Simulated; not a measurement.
# C5H12S (1-pentanethiol): HF/STO-3G

Aim: the electronic atomisation energy of C5H12S (1-pentanethiol) at HF/STO-3G, from 4 runs. 

Program for the calculation: unnamed code.

32 further runs of the same task are left out: 32 set aside as unsound or not needed. Runs told in other sessions of the task aren't counted.

## Step 1: Starting point

C5H12S: 18 atoms, total charge 0, spin state singlet. SMILES: `CCCCCS`. The coordinates come from a PBE0-D4/def2-TZVP relaxation. This is one conformer, not always the lowest.

Some bond lengths: C1–C2 1.519 Å, C2–C3 1.520 Å, C3–C4 1.521 Å, C4–C5 1.520 Å, C5–S6 1.814 Å, C1–H7 1.094 Å, C1–H8 1.093 Å, C1–H9 1.092 Å, C2–H10 1.097 Å, C2–H11 1.095 Å, C3–H12 1.095 Å, C3–H13 1.096 Å, C4–H14 1.096 Å, C4–H15 1.098 Å, C5–H16 1.091 Å, C5–H17 1.093 Å. Some angles: C1–C2–C3 112.5°, C2–C3–C4 114.4°, C3–C4–C5 115.5°, C4–C5–S6 115.1°, C1–C2–H10 109.7°, C1–C2–H11 109.0°, C3–C2–H10 109.4°, C3–C2–H11 109.8°, C2–C1–H7 111.1°, C2–C1–H8 110.9°.

## Step 2: The energy at HF/STO-3G

Input file job.yaml:

```yaml
crystal:
  periodic: [false, false, false]
  atoms:
    - {symbol: C, position_ang: [-0.997990, 2.375080, 0.021870]}
    - {symbol: C, position_ang: [-0.913230, 0.862710, 0.132680]}
    - {symbol: C, position_ang: [0.488290, 0.382170, 0.473370]}
    - {symbol: C, position_ang: [0.599160, -1.117710, 0.702290]}
    - {symbol: C, position_ang: [0.203520, -1.990090, -0.478500]}
    - {symbol: S, position_ang: [1.132020, -1.686180, -2.006490]}
    - {symbol: H, position_ang: [-0.715470, 2.855490, 0.962910]}
    - {symbol: H, position_ang: [-0.323320, 2.748310, -0.753500]}
    - {symbol: H, position_ang: [-2.008450, 2.704790, -0.230060]}
    - {symbol: H, position_ang: [-1.616230, 0.507630, 0.896320]}
    - {symbol: H, position_ang: [-1.237600, 0.416810, -0.813540]}
    - {symbol: H, position_ang: [1.173390, 0.676780, -0.328450]}
    - {symbol: H, position_ang: [0.831710, 0.896180, 1.378220]}
    - {symbol: H, position_ang: [1.625970, -1.364550, 0.993610]}
    - {symbol: H, position_ang: [-0.035790, -1.404720, 1.550500]}
    - {symbol: H, position_ang: [0.287220, -3.046900, -0.219750]}
    - {symbol: H, position_ang: [-0.837330, -1.817510, -0.762110]}
    - {symbol: H, position_ang: [2.344150, -1.998270, -1.519380]}
basis:
  gaussian: {orbitals: STO-3G}
hamiltonian: {xc: hf}
accuracy: high
output: {orbitals: {seedname: orbitals}}
```

On the command line:

```console
$ dft run job.yaml --threads 1 --pin off --max-ram 3480MiB --events-out events.jsonl --progress --plain --runs-dir runs
```

Standard output:

```text
Warning: RAYON_NUM_THREADS=1 ignored (pool sized by the plan → 1); use --threads N
Functional definition: HF
  name "HF"
  exchange = exact_x
  correlation = 0
1031 factors; integrals over basis functions are off by at most 1.2e-8 eV
mean field evaluation 1: about -15976.8712 eV, gradient 1.9e1 eV
mean field evaluation 2: about -15977.2722 eV, gradient 1.9e1 eV
mean field evaluation 4: about -15978.8459 eV, gradient 1.3e0 eV
mean field evaluation 8: about -15978.8513 eV, gradient 1.6e-6 eV
mean field -15978.85129666 eV, -587.2119542977 hartree, gradient 7.4e-8 eV, S^2 0.000000; 0 other end points of the search recorded, 0 dependent functions left out
reference -15978.85129666 eV, -587.2119542977 hartree; 29, 29 occupied and 17, 17 virtual orbitals, 1031 factors
Total energy: -15978.85129666 eV, -587.2119542977 hartree
```

Run time: 1.1 s. Hardware: 1 thread of Arm Neoverse V1, shared host; peak memory 0.11 GiB.

## Step 3: The C atom, same level

Input file job.yaml:

```yaml
crystal:
  periodic: [false, false, false]
  atoms:
    - {symbol: C, position_ang: [0.000000, 0.000000, 0.000000]}
basis:
  gaussian:
    orbitals: STO-3G
magnetization:
  spin_polarized: true
  initial_magnetization: 2
hamiltonian:
  xc: hf
accuracy: high
```

Run the same way, it converges to -37.19839 Eh (log not shown).

## Step 4: The H atom, same level

Input file input.yaml:

```yaml
crystal:
  periodic: [false, false, false]
  atoms:
    - {symbol: H, position_ang: [0.000000, 0.000000, 0.000000]}
basis:
  gaussian:
    orbitals: STO-3G
magnetization:
  spin_polarized: true
  initial_magnetization: 1
hamiltonian:
  xc: hf
accuracy: high
```

Run the same way, it converges to -0.46658 Eh (log not shown).

## Step 5: The S atom, same level

Input file job.yaml:

```yaml
crystal:
  periodic: [false, false, false]
  atoms:
    - {symbol: S, position_ang: [0.000000, 0.000000, 0.000000]}
basis:
  gaussian: {orbitals: STO-3G}
accuracy: high
magnetization: {spin_polarized: true, initial_magnetization: 2}
hamiltonian: {xc: hf}
```

Run the same way, it converges to -393.13022 Eh (log not shown).

## Step 6: Outcome

Level: HF/STO-3G.

```
                     quantity          value
       molecule: total energy  -587.21195 Eh
        molecule: HOMO energy       -6.95 eV
        molecule: LUMO energy       12.38 eV
      molecule: HOMO–LUMO gap       19.33 eV
         C atom: total energy   -37.19839 Eh
                 C atom: ⟨S²⟩          2.000
         H atom: total energy    -0.46658 Eh
                 H atom: ⟨S²⟩          0.750
         S atom: total energy  -393.13022 Eh
                 S atom: ⟨S²⟩          2.000
electronic atomisation energy      67.778 eV
```

**Reading.** Taking the molecule apart into free atoms costs 67.78 eV (6540 kJ/mol), before zero-point energy and without spin-orbit coupling. Hartree–Fock lacks the correlation of the bonding pairs, which as a rule makes this value much too low; in minimal bases other errors can mask that. In a minimal basis such a difference can be off by several eV, whatever the method.
